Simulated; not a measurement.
# Iron, dhcp under PBEsol: from relaxation to bulk modulus

The plan for iron in the dhcp structure: relax it, solve it on a dense k-mesh, then scale the cell to 7 volumes from 88 to 112 % of the relaxed one and try a fit of the equation of state. The start is ferromagnetic. The k-meshes are 14×14×4 for the relaxation; 20×20×6 for the dense run; 17×17×5 for the volumes.

Program: an electronic-structure code. Level of theory: DFT PBEsol, plane waves (420 eV) with PAW, scalar-relativistic; the PAW data stem from PBE, with regenerated cores. These are calculated values, not measurements.

## (1) The starting structure

The structure is hexagonal, space group P6_3/mmc (No. 194). The conventional cell has a = 2.554 Å, b = 2.554 Å, c = 8.341 Å, α = 90.00°, β = 90.00°, γ = 120.00°. Fe (site symmetry -3m) has 12 Fe at 2.55 Å as nearest neighbours. Fe (site symmetry -6m2) is surrounded by 12 Fe at 2.55 Å.

Structure file:

```
Fe
1.0
     2.55376    0.00000    0.00000
    -1.27688    2.21162    0.00000
     0.00000    0.00000    8.34057
Fe
4
Direct
  0.00000 0.00000 0.00000
  0.00000 0.00000 0.50000
  0.33333 0.66667 0.25000
  0.66667 0.33333 0.75000
```

The atoms start with moments of +2.5 ×4 μB.

## (2) Relaxation of the cell

Contents of input.yaml:

```yaml
crystal:
  lattice:
    - [2.5537576109, 0.0, 0.0]
    - [-1.2768788055, 2.2116189662, 0.0]
    - [0.0, 0.0, 8.3405723573]
  atoms:
    - { symbol: Fe, position: [0.0, 0.0, 0.0], spin: 2.5 }
    - { symbol: Fe, position: [0.0, 0.0, 0.5], spin: 2.5 }
    - { symbol: Fe, position: [0.3333333333, 0.6666666667, 0.25], spin: 2.5 }
    - { symbol: Fe, position: [0.6666666667, 0.3333333333, 0.75], spin: 2.5 }
hamiltonian:
  xc: pbesol
  pseudopotentials:
    kind: paw
    paw:
      Fe: "pseudopotentials/Fe.paw"
basis:
  ecutwfc: 420
  fft_grid_basis: typed
kpoints:
  mp_grid: { grid: [14, 14, 4], shift: [0, 0, 0] }
magnetization:
  spin_polarized: true
scf:
  occupations: { method: fermi_dirac, width: 0.05 }
relax:
  max_steps: 60
  f_tol: 0.01
  cell: {}
output:
  write_density: true
  write_potential: true
  elf: true
  volumetric_format: npy
```

The run is started by

```sh
$ dft run input.yaml --threads 2 --pin off --max-ram 5120MiB --backend cpu --events-out ev --progress --plain --runs-dir out
```

What it wrote:

```text
Warning: <dir> the record states the generating functional pbe (its physics header spells it `PBE`), which answers neither for hamiltonian.xc's functional nor for the pbesol family's — results may be inconsistent (PPs are generated against a specific XC)
Warning: RAYON_NUM_THREADS=2 ignored (pool sized by the plan → 2); use --threads N
Engine: dft, aarch64-unknown-linux-gnu
Pseudopotentials: kind: paw
Pseudopotential: Fe, paw, valence charge 16, recommended cutoff 420 eV (normal), <dir>
Functional definition: PBEsol
  exchange = pbesol_x
  correlation = pbesol_c
Crystal: 4 atoms, lattice volume = 47.107 Å³
Basis set: ecut = 420 eV, 945 PW (Γ), exchange–correlation on 36×36×120 points (8 copies of the dense FFT grid, shifted against one another)
Bands: 45, of which v1, the nominal top of the filled ones, is band 32 counted from 1 (31 counted from 0)
Symmetry: 24 space group operations
Space group: P63/mmc (ITA 194), of the structure as read, at distance tolerance 3.6e-5 Å
Magnetic group: BNS 194.263 (UNI 1493), of the structure as read, at distance tolerance 3.6e-5 Å
k-points: 72 of 784
Non-local potential: Fe, projectors of the file, l = 0: 3, l = 1: 2, l = 2: 3, l = 3: 1
PAW form: soft (Blöchl's): semilocal exchange-correlation on the pseudo side does not see the compensation charge
PAW frozen core: Fe, regenerated for the run's functional, and the local potential with it (the file was generated under x = pbe(κ = 0.804, μ = 0.2195149727645171), c = pbe(β = 0.06672455060314922))
PAW one-centre angular grid: Fe, 590 points (default); XC on 64 Gauss nodes
Initial density: superposition of atomic densities (chi_scale 0.1, normalization cell)
Starting moments: Σ|m| = 10 μB on 4 of 4 sites
Initial wavefunctions: pseudopotential atomic-orbital guess
Functional: x = pbesol(κ = 0.804, μ = 0.12345679012345678), c = pbesol(β = 0.046)
SCF iter   1: F=—  HF=-17794.817318 eV  |F-HF|=—  |Δ(HF+E_count)|=         —  Δρ=7.68e-2 (↑6.36e-2 ↓7.68e-2)  dr2=5.85e0  dr2_m=1.30e-1  M=8.940 μB ∫|m|=9.074 μB  β_m=0.30  ethr=3.10e-3  ⟨swp⟩=5.7  Hψ=21324  notcnv=0  defer=48
Mixer restart at iter 1: flushing history
preconditioner: auto → Kerker (q_TF=auto, 2.871 Å⁻¹)  [metal: Δε(μ)=0.006 eV  Ē_g=7.882 eV  σ=0.050 eV  W_gap=0.03  n_scr=12 (ndim 8)  ℏωp=30.6 eV  f_vac=0.000  D(μ)=9.35/eV (n_scr^D=188)]
spin=Collinear: Kerker preconditioning applied to the charge; magnetization (m = ρ↑ − ρ↓) channel mixes plain (no charge-response kernel on spin).
SCF iter   2: F=—  HF=-17792.743414 eV  |F-HF|=—  |Δ(HF+E_count)|=    2.07e0  Δρ=4.23e-2 (↑8.76e-3 ↓4.23e-2)  dr2=6.40e-1  dr2_m=2.12e-1  M=9.357 μB ∫|m|=9.501 μB  β_m=0.37  ethr=3.10e-3  ⟨swp⟩=2.4  Hψ=11082  notcnv=0  defer=489
SCF iter   3: F=—  HF=-17793.378653 eV  |F-HF|=—  |Δ(HF+E_count)|=   6.35e-1  Δρ=2.26e-2 (↑2.26e-2 ↓2.03e-2)  dr2=2.00e-2  dr2_m=1.87e-1  M=9.606 μB ∫|m|=9.780 μB  β_m=0.68  ethr=1.00e-3  ⟨swp⟩=2.0  Hψ=8237  notcnv=0  defer=490
SCF iter   4: F=—  HF=-17794.460234 eV  |F-HF|=—  |Δ(HF+E_count)|=         —  Δρ=3.40e-2 (↑3.40e-2 ↓1.21e-2)  dr2=1.64e-1  dr2_m=2.23e-1  M=10.177 μB ∫|m|=10.438 μB  β_m=0.68  ethr=3.12e-5  ⟨swp⟩=2.8  Hψ=12983  notcnv=0  defer=490
Mixer restart at iter 4: flushing history
SCF iter   5: F=—  HF=-17794.516669 eV  |F-HF|=—  |Δ(HF+E_count)|=   5.64e-2  Δρ=8.43e-3 (↑3.16e-3 ↓8.43e-3)  dr2=1.29e-2  dr2_m=8.77e-3  M=10.105 μB ∫|m|=10.383 μB  β_m=0.70  ethr=3.12e-5  ⟨swp⟩=3.0  Hψ=14103  notcnv=0  defer=490
SCF iter   6: F=—  HF=-17794.508601 eV  |F-HF|=—  |Δ(HF+E_count)|=   8.07e-3  Δρ=8.71e-3 (↑8.71e-3 ↓1.22e-3)  dr2=2.99e-2  dr2_m=6.88e-3  M=10.142 μB ∫|m|=10.436 μB  β_m=0.65  ethr=2.01e-5  ⟨swp⟩=2.5  Hψ=13545  notcnv=0  defer=497
SCF iter   7: F=—  HF=-17794.503675 eV  |F-HF|=—  |Δ(HF+E_count)|=   4.93e-3  Δρ=9.58e-4 (↑9.58e-4 ↓5.83e-4)  dr2=8.89e-4  dr2_m=5.68e-5  M=10.124 μB ∫|m|=10.423 μB  β_m=0.82  ethr=2.01e-5  ⟨swp⟩=2.1  Hψ=11117  notcnv=0  defer=497
SCF iter   8: F=—  HF=-17794.503670 eV  |F-HF|=—  |Δ(HF+E_count)|=   4.41e-6  Δρ=5.21e-4 (↑5.21e-4 ↓3.32e-4)  dr2=1.77e-4  dr2_m=5.15e-6  M=10.120 μB ∫|m|=10.421 μB  β_m=0.88  ethr=1.39e-6  ⟨swp⟩=2.0  Hψ=9028  notcnv=0  defer=497
SCF iter   9: F=—  HF=-17794.503669 eV  |F-HF|=—  |Δ(HF+E_count)|=   8.34e-7  Δρ=4.07e-4 (↑4.07e-4 ↓2.43e-4)  dr2=1.38e-4  dr2_m=3.26e-6  M=10.120 μB ∫|m|=10.422 μB  β_m=0.74  ethr=2.77e-7  ⟨swp⟩=2.0  Hψ=10490  notcnv=0  defer=497
SCF iter  10: F=—  HF=-17794.503646 eV  |F-HF|=—  |Δ(HF+E_count)|=   2.37e-5  Δρ=6.57e-5 (↑6.57e-5 ↓4.54e-5)  dr2=4.46e-6  dr2_m=2.12e-7  M=10.121 μB ∫|m|=10.423 μB  β_m=0.87  ethr=2.15e-7  ⟨swp⟩=2.1  Hψ=8366  notcnv=0  defer=497
SCF iter  11: F=—  HF=-17794.503644 eV  |F-HF|=—  |Δ(HF+E_count)|=   1.91e-6  Δρ=1.19e-5 (↑1.19e-5 ↓9.25e-6)  dr2=1.63e-7  dr2_m=3.24e-9  M=10.121 μB ∫|m|=10.423 μB  β_m=0.94  ethr=6.97e-9  ⟨swp⟩=2.2  Hψ=8790  notcnv=0  defer=497
SCF iter  12: F=—  HF=-17794.503644 eV  |F-HF|=—  |Δ(HF+E_count)|=   2.84e-8  Δρ=6.44e-6 (↑4.92e-6 ↓6.44e-6)  dr2=2.97e-8  dr2_m=6.90e-9  M=10.121 μB ∫|m|=10.423 μB  β_m=0.97  ethr=2.55e-10  ⟨swp⟩=2.1  Hψ=8584  notcnv=0  defer=497
SCF iter  13: F=-17794.503644 eV  HF=-17794.503644 eV  |F-HF|=7.28e-9  |Δ(HF+E_count)|=  9.90e-10  Δρ=3.53e-6 (↑1.80e-6 ↓3.53e-6)  dr2=9.44e-9  dr2_m=9.31e-10  M=10.121 μB ∫|m|=10.423 μB  ethr=4.64e-11  ⟨swp⟩=5.1  Hψ=32998  notcnv=0
SCF 1 converged in 13 iterations: F = -17794.503644 eV  dr2 = 9.44e-9
relax step   1: F+E_penalty+E_count = -17794.50364367 eV  Δ(F+E_penalty+E_count) = +0.000e0 eV  max|allowed force component| = 1.850e-17 eV/Å  Δτ_max = 0.0000 Å  P = -5.689 GPa  Ω = 47.107 Å³  (13 SCF iters, dr2 threshold 1.00e-7 eV, accepted)
[... from here on, the SCF cycles and remarks between the steps are left out ...]
relax step   2: F+E_penalty+E_count = -17794.53327108 eV  Δ(F+E_penalty+E_count) = -2.963e-2 eV  max|allowed force component| = 4.163e-17 eV/Å  Δτ_max = 0.0000 Å  P = -2.135 GPa  Ω = 46.175 Å³  energy of the carried Pulay correction = +6.045e-4 eV  (9 SCF iters, dr2 threshold 4.00e-7 eV, accepted)
relax step   3: F+E_penalty+E_count = -17794.55637892 eV  Δ(F+E_penalty+E_count) = -2.311e-2 eV  max|allowed force component| = 1.272e-17 eV/Å  Δτ_max = 0.0000 Å  P = -0.990 GPa  Ω = 45.302 Å³  energy of the carried Pulay correction = +1.179e-3 eV  (11 SCF iters, dr2 threshold 4.00e-7 eV, accepted)
relax step   4: F+E_penalty+E_count = -17794.56621655 eV  Δ(F+E_penalty+E_count) = -9.838e-3 eV  max|allowed force component| = 9.252e-18 eV/Å  Δτ_max = 0.0000 Å  P = +0.029 GPa  Ω = 42.625 Å³  energy of the carried Pulay correction = +3.007e-3 eV  (11 SCF iters, dr2 threshold 4.00e-7 eV, accepted)
relax step   5: F+E_penalty+E_count = -17794.82435993 eV  Δ(F+E_penalty+E_count) = -2.581e-1 eV  max|allowed force component| = 3.007e-17 eV/Å  Δτ_max = 0.0000 Å  P = -18.908 GPa  Ω = 44.670 Å³  energy of the carried Pulay correction = +1.602e-3 eV  (43 SCF iters, dr2 threshold 4.00e-7 eV, accepted)
relax step   6: F+E_penalty+E_count = -17795.06802611 eV  Δ(F+E_penalty+E_count) = -2.437e-1 eV  max|allowed force component| = 2.082e-17 eV/Å  Δτ_max = 0.0000 Å  P = -17.290 GPa  Ω = 42.953 Å³  energy of the carried Pulay correction = +2.797e-3 eV  (11 SCF iters, dr2 threshold 4.00e-7 eV, accepted)
relax step   7: F+E_penalty+E_count = -17795.28905495 eV  Δ(F+E_penalty+E_count) = -2.210e-1 eV  max|allowed force component| = 2.776e-17 eV/Å  Δτ_max = 0.0000 Å  P = +2.172 GPa  Ω = 39.246 Å³  energy of the carried Pulay correction = +5.528e-3 eV  (13 SCF iters, dr2 threshold 4.00e-7 eV, accepted)
relax step   8: F+E_penalty+E_count = -17795.29207736 eV  Δ(F+E_penalty+E_count) = -3.022e-3 eV  max|allowed force component| = 3.007e-17 eV/Å  Δτ_max = 0.0000 Å  P = -0.863 GPa  Ω = 39.652 Å³  energy of the carried Pulay correction = +5.214e-3 eV  (10 SCF iters, dr2 threshold 4.00e-7 eV, accepted)
relax step   9: F+E_penalty+E_count = -17795.29591625 eV  Δ(F+E_penalty+E_count) = -3.839e-3 eV  max|allowed force component| = 1.619e-17 eV/Å  Δτ_max = 0.0000 Å  P = +0.466 GPa  Ω = 39.462 Å³  energy of the carried Pulay correction = +5.360e-3 eV  (10 SCF iters, dr2 threshold 4.00e-7 eV, accepted)
relax step  10: F+E_penalty+E_count = -17795.29596958 eV  Δ(F+E_penalty+E_count) = -5.333e-5 eV  max|allowed force component| = 2.862e-17 eV/Å  Δτ_max = 0.0000 Å  P = -0.134 GPa  Ω = 39.541 Å³  energy of the carried Pulay correction = +5.301e-3 eV  (9 SCF iters, dr2 threshold 4.00e-7 eV, accepted)
relax step  11: F+E_penalty+E_count = -17795.29599073 eV  Δ(F+E_penalty+E_count) = -2.116e-5 eV  max|allowed force component| = 1.446e-17 eV/Å  Δτ_max = 0.0000 Å  P = -0.001 GPa  Ω = 39.523 Å³  energy of the carried Pulay correction = +5.314e-3 eV  (9 SCF iters, dr2 threshold 5.77e-8 eV, accepted)
relax step  12: F+E_penalty+E_count = -17795.29210289 eV  Δ(F+E_penalty+E_count) = +3.888e-3 eV  max|allowed force component| = 1.850e-17 eV/Å  Δτ_max = 0.0000 Å  P = -0.008 GPa  Ω = 39.523 Å³  stress off target by 9.19e-3 GPa  SCF on the basis re-selected at this cell (its energy is not comparable with the rows above)  (37 SCF iters)
basis re-selected at this cell: Δ(F+E_penalty+E_count) = +3.888e-3 eV, ΔP = -0.007 GPa vs the last step (what re-selecting the basis moved, of the pressure what is left beyond the Pulay correction that the steps carried, after the strain that the cell walked since its last selection, with what the two solves' SCF thresholds leave and, on support functions, any second-order correction that the steps lacked; it is no measure of the basis error at this ecutwfc). The dense FFT grid was sized anew with the basis: this SCF ran on 18×18×54 points, the steps before it on 18×18×60, so part of this shift can come from that change (see relax.cell in the input reference). This SCF's stress stands 9.19e-3 GPa from its target on what of the cell is left free (relax.cell.stress_tol is 5.00e-2 GPa) and its largest allowed force component is 1.85e-17 eV/Å (relax.f_tol is 1.00e-2 eV/Å): within both
an SCF from ferrimagnetic starting moments (2.50, 2.50, -2.50, 2.50 Bohr magnetons, atom by atom) was not made, so that it is not known whether that order lies lower: the deck asks for what bars it, or types moments that do (magnetization.spin_polarized, in the input reference, names some of the keys), or the run goes by scf.lower_state_search: light, the default, which as a rule tries one only behind a close that has lost an order of both signs, or on which an open d or half-filled 4f shell of a PAW file has lost a moment that was set nearer to Hund's than to what is left; or, under a Hubbard U, one that names an f shell that the input leaves bare beside given moments, or a larger moment for a shell of low spin that is given one. standard, with a start from the atoms, tries one behind each close (in a relaxation, ahead of its steps or at their end). To set out from that order, type those moments (crystal.atoms[].spin; where shells were raised to Hund's moment, beside crystal.symmetry.detect: false) under scf.lower_state_search: light. The bands of the close that named these starting moments, or of the one ahead of a search that led to it (under cold or Methfessel-Paxton smearing those of the Gaussian ahead of it) read a cost of +13.86 meV for the turn to them, carried on from a small turn (+13.86 by the pairs of d shells alone)
SCF converged after 37 iterations
Magnetization: 0.9334 μB (32.4667 up, 31.5333 down)
Absolute magnetization: 1.1551 μB (∫|ρ↑−ρ↓|, with the PAW one-centre terms)
Spin contamination: 0.0702 ħ² per cell (⟨S²⟩ above its minimum at these occupations)
Per-site moments (μB) at R_I (Å): [(-0.021452950111335106, 0.9892747615216748), (-0.02145295011133527, 0.9892747615216752), (0.4896600287882397, 0.9892747615216752), (0.48966002878823967, 0.9892747615216748)]
Free energy (F): -17795.292103 eV
Harris-Foulkes:  -17795.292103 eV  (|F-HF|=3.64e-12)
Internal energy: -17795.243875 eV  (E = F + TS)
E sigma→0 (E₀):  -17795.267989 eV
Entropy (-TS):   -0.048228 eV (-12.057 meV/atom)
Fermi energy:    21.710194 eV
--- Per-component energies (eV) ---
  E_band       = -663.751632
  E_kinetic    = 1426.160888
  E_local      = -7545.557757  (includes V_loc(G=0)·N_el)
  E_nonlocal   = 857.416184
  E_hartree    = 3194.396512
  E_xc         = -476.983235
  E_vxc        = -617.087226  (∫ρ·V_xc dr)
  E_paw        = -5328.383697  (= ΣΔE_a)
  E_vpaw       = -1173.481129  (= ΣTr[D̂ρ^β])
  E_aug_tail   = 0.004455  (compensation charges beyond the density's cutoff)
  E_ewald      = -9923.014033
  E_core_change = 0.716807  (= ΣΔE_core)
  E_smearing   = -0.048228  (= −TS)
  E_closure    = -0.000000  (closes the sum)
  Σ components = -17795.292103   (vs F -17795.292103, Δ=0.00e0)
--- Forces (eV/Å), atoms counted from 1 ---
  atom   1  Fe    -0.00000000    -0.00000000     0.00000000
  atom   2  Fe     0.00000000    -0.00000000    -0.00000000
  atom   3  Fe     0.00000000    -0.00000000     0.00000000
  atom   4  Fe    -0.00000000     0.00000000     0.00000000
  max |Σ_I F_I| component: 5.78e-18 eV/Å
--- Stress (GPa, compression-positive) ---
       -0.009192      -0.000000       0.000000
       -0.000000      -0.009192       0.000000
        0.000000       0.000000      -0.004697
  P = ⅓ Tr σ = -0.0077 GPa (-0.077 kbar)
--- Band table (eV; the first three rows and the last of 144) ---
  k-point 0 ↑: bands = ["-65.5082", "-65.4915", "-65.1965", "-65.1796", "-31.9334", "-31.7052", "-31.4082", "-31.3976", "-31.3976", "-31.3897", "-31.3897", "-31.1693", "-31.1029", "-31.1029", "-31.0947", "-31.0947", "12.4460", "14.8651", "14.9058", "16.4681", "19.2602", "19.4371", "19.6484", "19.6484", "19.7973", "19.7973", "19.9133", "19.9999", "19.9999", "20.2991", "20.2991", "21.1353", "21.1353", "21.3787", "21.3787", "21.8774", "22.0645", "22.0645", "22.5168", "22.5168", "30.4191", "38.5150", "38.6195", "43.2788", "43.7709"]
[... 3 lines left out ...]
--- Relaxed structure (11 steps of the walk, 11 accepted, 1 SCFs on fresh bases) ---
  F+E_penalty+E_count = -17795.29210289 eV   max|allowed force component| = 1.850e-17 eV/Å   (the final SCF, on the basis selected at the relaxed cell)
  cell:  # Å, volume = 39.5233 Å³
    - [2.419147651752777, 2.734594263416959e-11, 0.0]
    - [-1.2095738259000706, 2.095043321909702, 0.0]
    - [0.0, 0.0, 7.798261856375837]
  atoms:
    - { symbol: Fe, position: [1.1284841986662797e-34, 9.41124441267611e-35, 6.644704698024923e-36] }
    - { symbol: Fe, position: [2.209175003212664e-34, 7.143474674505318e-35, 0.5] }
    - { symbol: Fe, position: [0.3333333333333334, 0.6666666666666669, 0.25] }
    - { symbol: Fe, position: [0.6666666666666669, 0.33333333333333337, 0.7500000000000001] }
```

Wall time 3.2 min (2 threads of Arm Neoverse V1, shared host); peak memory 0.55 GiB.

The steps of the relaxation:

| step | energy change (meV/atom) | largest force (eV/Å) | pressure (GPa) | volume (Å³/atom) |
| --- | --- | --- | --- | --- |
| 1 | 0.00 | 0.0000 | -5.69 | 11.777 |
| 2 | -7.41 | 0.0000 | -2.14 | 11.544 |
| 3 | -13.18 | 0.0000 | -0.99 | 11.326 |
| 4 | -15.64 | 0.0000 | 0.03 | 10.656 |
| 5 | -80.18 | 0.0000 | -18.91 | 11.168 |
| 6 | -141.10 | 0.0000 | -17.29 | 10.738 |
| 7 | -196.35 | 0.0000 | 2.17 | 9.812 |
| 8 | -197.11 | 0.0000 | -0.86 | 9.913 |
| 9 | -198.07 | 0.0000 | 0.47 | 9.866 |
| 10 | -198.08 | 0.0000 | -0.13 | 9.885 |
| 11 | -198.09 | 0.0000 | 0.00 | 9.881 |
| 12 | -197.11 | 0.0000 | -0.01 | 9.881 |

Steps that repeat a cell are solved on a basis chosen anew, so their changes of energy are no gain of the relaxation.

Changes in the cell that was computed:

|  | before | after | change |
| --- | --- | --- | --- |
| a (Å) | 2.554 | 2.419 | -5.3 % |
| b (Å) | 2.554 | 2.419 | -5.3 % |
| c (Å) | 8.341 | 7.798 | -6.5 % |
| volume (Å³/atom) | 11.777 | 9.881 | -16.1 % |
| shortest distance (Å) | 2.554 | 2.398 | -6.1 % |
| space group (spins left aside) | P6_3/mmc | P6_3/mmc | same |

## (3) The energy on a finer k-mesh

Contents of input.yaml:

```yaml
crystal:
  lattice:
    - [2.4191476518, 0.0, 0.0]
    - [-1.2095738259, 2.0950433219, 0.0]
    - [0.0, 0.0, 7.7982618564]
  atoms:
    - { symbol: Fe, position: [0.0, 0.0, 0.0], spin: -0.021 }
    - { symbol: Fe, position: [0.0, 0.0, 0.5], spin: -0.021 }
    - { symbol: Fe, position: [0.3333333333, 0.6666666667, 0.25], spin: 0.49 }
    - { symbol: Fe, position: [0.6666666667, 0.3333333333, 0.75], spin: 0.49 }
hamiltonian:
  xc: pbesol
  pseudopotentials:
    kind: paw
    paw:
      Fe: "pseudopotentials/Fe.paw"
basis:
  ecutwfc: 420
  fft_grid_basis: typed
kpoints:
  mp_grid: { grid: [20, 20, 6], shift: [0, 0, 0] }
magnetization:
  spin_polarized: true
scf:
  occupations: { method: fermi_dirac, width: 0.05 }
```

The run is started by

```sh
$ dft run input.yaml --threads 2 --pin off --max-ram 5120MiB --backend cpu --events-out ev --progress --plain --runs-dir out
```

What it wrote (excerpt; [...] marks lines left out):

```text
Warning: <dir> the record states the generating functional pbe (its physics header spells it `PBE`), which answers neither for hamiltonian.xc's functional nor for the pbesol family's — results may be inconsistent (PPs are generated against a specific XC)
Warning: RAYON_NUM_THREADS=2 ignored (pool sized by the plan → 2); use --threads N
[...]
[... 3 set-up lines as earlier in the session ...]
[...]
Crystal: 4 atoms, lattice volume = 39.523 Å³
Basis set: ecut = 420 eV, 741 PW (Γ)
[...]
SCF converged after 41 iterations
Magnetization: 0.8620 μB (32.4310 up, 31.5690 down)
Absolute magnetization: 1.0666 μB (∫|ρ↑−ρ↓|, with the PAW one-centre terms)
Spin contamination: 0.0600 ħ² per cell (⟨S²⟩ above its minimum at these occupations)
Per-site moments (μB) at R_I (Å): [(-0.011927823314808848, 0.9892747615251037), (-0.01192782331480873, 0.9892747615251037), (0.445416561513457, 0.9892747615251037), (0.4454165615134574, 0.9892747615251037)]
Free energy (F): -17795.290407 eV
[...]
E sigma→0 (E₀):  -17795.265213 eV
Entropy (-TS):   -0.050388 eV (-12.597 meV/atom)
Fermi energy:    21.706016 eV
[...]
```

It took 77 s on 2 threads of Arm Neoverse V1, shared host; peak memory 0.78 GiB.

(Continued in part 2 of 3.)
